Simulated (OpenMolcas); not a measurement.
# Se, step by step

Aim: a series of 9 runs (ROHF/cc-pVDZ, CASSCF(6,4)/cc-pVDZ, CASPT2(6,4)/cc-pVDZ, CASPT2[IPEA 0](6,4)/cc-pVDZ, SC-NEVPT2(6,4)/cc-pVDZ, PC-NEVPT2(6,4)/cc-pVDZ, MC-PDFT[tPBE](6,4)/cc-pVDZ, MC-PDFT[ftPBE](6,4)/cc-pVDZ, and more) of Se. 

The results are computed with OpenMolcas 26.06.

**1. A single-point energy at ROHF/cc-pVDZ (run 1)**

Contents of step1.inp:

```
>>> EXPORT MOLCAS_PRINT=2

&GATEWAY
 BasLib = $CurrDir
 BasisSet
 Se.cc-pVDZ....
 Se1 0.000000 0.000000 0.000000 angstrom
 End of Basis

&SEWARD

&SCF
 UHF
 Spin = 3
 PrOrbitals = 1

&RASSCF
 FileOrb = $Project.UnaOrb
 Spin = 3
 Nactel = 2 0 0
 Inactive = 16
 Ras2 = 2
 OutOrbitals = Canonical
 OrbListing = NoCore
```

The basis set cc-pVDZ is read from a file made from the Basis Set Exchange's data (not shown).

Command:

```bash
$ export MOLCAS_MEM=1860
$ pymolcas step1.inp > step1.log
```

The program printed:

```text
--- Start Module: gateway ---
[...]
--- Stop Module: gateway /rc=_RC_ALL_IS_WELL_ ---
[...]
      Basis functions           27
[...]
--- Start Module: scf ---
[...]
       Convergence after  22 Iterations
[...]
::    Total SCF energy                              -2399.7971298023
[...]
      Total spin, S                                     1.0021288050
[...]
--- Stop Module: scf /rc=_RC_ALL_IS_WELL_ ---
[...]
--- Start Module: rasscf ---
[...]
      Number of active orbitals                  2
[...]
      Spin quantum number                      1.0
[...]
      Active orbitals                            2
[...]
      Number of CSFs                             1
[...]
      Number of root(s) required                 1
[...]
      Convergence after  7 iterations
[...]
      printout of CI-coefficients larger than  0.05 for root  1
      energy=   -2399.793488
      conf/sym  11     Coeff  Weight
             1  uu   1.00000 1.00000
      Natural orbitals and occupation numbers for root  1
      sym 1:   1.000000   1.000000
      ************************************************************************************************************************
      *                                                    Final results                                                     *
[...]
::    RASSCF root number  1 Total energy:  -2399.79348791
[...]
      Total electronic charge=   34.000000
      Total            charge=   -0.000000
[...]
      Dipole Moment (debye):
      Origin of the operator (angstrom)=    0.0000    0.0000    0.0000
                   X= -3.4204E-15               Y=  3.3844E-16               Z=  1.8565E-14           Total=  1.8880E-14
      Quadrupole Moment (debye*angstrom):
[...]
--- Stop Module: rasscf /rc=_RC_ALL_IS_WELL_ ---
[...]
```

It took 4.5 s on 1 thread of AMD EPYC 7R43 (Zen 3), shared host; peak memory 0.37 GiB.

**2. The Se atom: a single-point energy at CASSCF(6,4)/cc-pVDZ (run 2)**

Contents of step2.input:

```
&gateway
baslib=$CurrDir
basisset
Se.cc-pVDZ....
Se1 0.000000 0.000000 0.000000 angstrom
End of Basis
&seward
&rasscf
fileorb=$CurrDir/step1.RasOrb
spin=3
nactel=6 0 0
inactive=14
ras2=4
orblisting=NoCore
orbappear=Compact
```

The basis set cc-pVDZ is read from a file made from the Basis Set Exchange's data (not shown).

Run the same way, it converges to -2399.79349 Eh (log not shown).

Runs 3 to 7 aren't shown in full; the table further down has their settings and results.

**3. The Se atom: a single-point energy at MC-PDFT[ftPBE](6,4)/cc-pVDZ (run 8)**

Contents of step8.input:

```
&GATEWAY
BasLib
$CurrDir
BasisSet
Se.cc-pVDZ....
Se1 0.000000 0.000000 0.000000 angstrom
End of Basis
&SEWARD
&RASSCF
FileOrb
$CurrDir/step2.RasOrb
Spin
3
Nactel
6 0 0
Inactive
14
Ras2
4
OrbListing
NoCore
OrbAppear
Compact
&MCPDFT
KSDFT
FT:PBE
```

The basis set cc-pVDZ is read from a file made from the Basis Set Exchange's data (not shown).

Run the same way, it converges to -2401.37627 Eh (log not shown).

**4. The Se atom: a single-point energy at MRCI(6,4)/cc-pVDZ (run 9)**

Contents of step9.inp:

```
&GATEWAY
  BasLib
  $CurrDir
  BasisSet
  Se.cc-pVDZ....
  Se1 0.000000 0.000000 0.000000 angstrom
  End of Basis

&SEWARD

&RASSCF
  FileOrb
  $CurrDir/step2.RasOrb
  Spin
  3
  Nactel
  6 0 0
  Inactive
  14
  Ras2
  4
  OrbListing
  NoCore
  OrbAppear
  Compact

&MOTRA
  LumOrb
  Frozen
  9

&GUGA
  Electrons
  16
  Spin
  3
  Inactive
  5
  Active
  4
  CIAll
  1

&MRCI
  SDCI
```

The basis set cc-pVDZ is read from a file made from the Basis Set Exchange's data (not shown).

Run the same way, it converges to -2399.89482 Eh (log not shown).

**5. All runs side by side**

```csv
run,level,active rule,inactive,energy (Eh),dipole moment (D) of the reference,wall time
1,ROHF/cc-pVDZ,–,–,-2399.793488,0.00,4.5 s
2,"CASSCF(6,4)/cc-pVDZ",full valence,14,-2399.793488,0.00,2.8 s
3,"CASPT2(6,4)/cc-pVDZ",full valence,14,-2399.883350,0.00,3 s
4,"CASPT2[IPEA 0](6,4)/cc-pVDZ",full valence,14,-2399.889837,0.00,3 s
5,"SC-NEVPT2(6,4)/cc-pVDZ",full valence,14,-2399.878447,0.00,3 s
6,"PC-NEVPT2(6,4)/cc-pVDZ",full valence,14,-2399.878804,0.00,2.9 s
7,"MC-PDFT[tPBE](6,4)/cc-pVDZ",full valence,14,-2401.083488,0.00,3.3 s
8,"MC-PDFT[ftPBE](6,4)/cc-pVDZ",full valence,14,-2401.376275,0.00,3.3 s
9,"MRCI(6,4)/cc-pVDZ",full valence,14,-2399.894822,0.00,3.6 s
```

**6. Outcome**

| quantity | value |
| --- | --- |
| Se atom, run 9: total energy | -2399.89482 Eh |
| Se atom, run 9: dipole moment (CASSCF density) | 0.00 D |

Below the ROHF energy at the same shape and in the same basis (cc-pVDZ): CASSCF(6,4) +0.0 mEh; CASPT2(6,4) -89.9 mEh; CASPT2[IPEA 0](6,4) -96.3 mEh; SC-NEVPT2(6,4) -85.0 mEh; PC-NEVPT2(6,4) -85.3 mEh; MRCI(6,4) -101.3 mEh. Active-space methods hold only the correlation inside their space unless a perturbation or CI step follows. All runs together took 30 s, the longest 4.5 s.
